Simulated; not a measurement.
Debugging an active-space calculation of AlBrH2O, SMILES [OH][AlH][Br] (the Python package of the program (0.2.0)).

The cells in order, each with its output:

In [1]:
```python
import dft
```

In [2]:
```python
geometry = (
    dft.Crystal.molecule()
    .atom("O", (-1.0479, -0.3871, -0.9162))
    .atom("Al", (0.3252, 0.2916, 0.035))
    .atom("Br", (2.0647, -1.1656, 0.6292))
    .atom("H", (-1.6687, -0.6349, -0.2456))
    .atom("H", (0.3765, 1.8224, 0.4563))
)
```

In [3]:
```python
calc = (
    geometry.calculation()
    .basis(gaussian="def2-SVP")
    .correlation(active_electrons=6, active_orbitals=6)
)
for method in [None, "sc_nevpt2"]:
    summary = (calc if method is None else calc.correlation(method)).report
    space = summary["configurations"]
    state = space["states"][0]
    print(method or "casscf", f"total {summary['free_energy_ev'] / 27.211386246:.6f} Ha, active-space state {state['energy']['hartree']:.6f} Ha, mean field {summary['reference_energy_ev'] / 27.211386246:.6f} Ha")
    print("  determinants", state["n_determinants"], " natural occupations", [round(n, 3) for n in space["natural_occupations"]])
```
```text
Traceback (most recent call last):
  File "<cell 3>", line 7, in <module>
    summary = (calc if method is None else calc.correlation(method)).report
              ^^^^^^^^^^^^^^^^^^^^^^^^^^^^^^^^^^^^^^^^^^^^^^^^^^^^^^^^^^^^^
AttributeError: 'Calculation' object has no attribute 'report'
```

What is wrong, and how is it mended?

The fault: the calculation is never run. Mended:

```diff
--- before
+++ after
@@
 for method in [None, "sc_nevpt2"]:
-    summary = (calc if method is None else calc.correlation(method)).report
+    summary = (calc if method is None else calc.correlation(method)).run(threads=1, backend="cpu").report
     space = summary["configurations"]
```

Notebook, run cell by cell (the value of a cell's last expression is shown):

(earlier cells as before)

**Cell 3**
```python
calc = (
    geometry.calculation()
    .basis(gaussian="def2-SVP")
    .correlation(active_electrons=6, active_orbitals=6)
)
for method in [None, "sc_nevpt2"]:
    summary = (calc if method is None else calc.correlation(method)).run(threads=1, backend="cpu").report
    space = summary["configurations"]
    state = space["states"][0]
    print(method or "casscf", f"total {summary['free_energy_ev'] / 27.211386246:.6f} Ha, active-space state {state['energy']['hartree']:.6f} Ha, mean field {summary['reference_energy_ev'] / 27.211386246:.6f} Ha")
    print("  determinants", state["n_determinants"], " natural occupations", [round(n, 3) for n in space["natural_occupations"]])
```
Output:
```text
casscf total -2890.109247 Ha, active-space state -2890.109247 Ha, mean field -2890.016788 Ha
  determinants 400  natural occupations [1.978, 1.977, 1.975, 0.025, 0.023, 0.021]
RunWarning: the results are in doubt because another end's mean lies 1.301 eV lower, and its corrected mean 0.307 eV higher
sc_nevpt2 total -2890.494627 Ha, active-space state -2890.061436 Ha, mean field -2890.016788 Ha
  determinants 400  natural occupations [1.987, 1.987, 1.973, 0.022, 0.017, 0.016]
```

Caveats:
- Total energies depend on the basis set; only differences at equal settings carry meaning.
- Warnings are shown shortened and without file and line.
- The geometry is a force-field or estimated start, not a minimum of this method, and the basis set is short of its limit. The active space starts as a window about the frontier orbitals and is then optimised, not chosen by chemistry.
- A lower CASSCF solution was found and passed over, so the printed active-space state isn't the lowest.
- It ran for 27 s on 1 thread of Arm Neoverse V2, on a shared host, peak memory 0.22 GiB.

(Lines on the test bed's own set-up are left out of the output.)
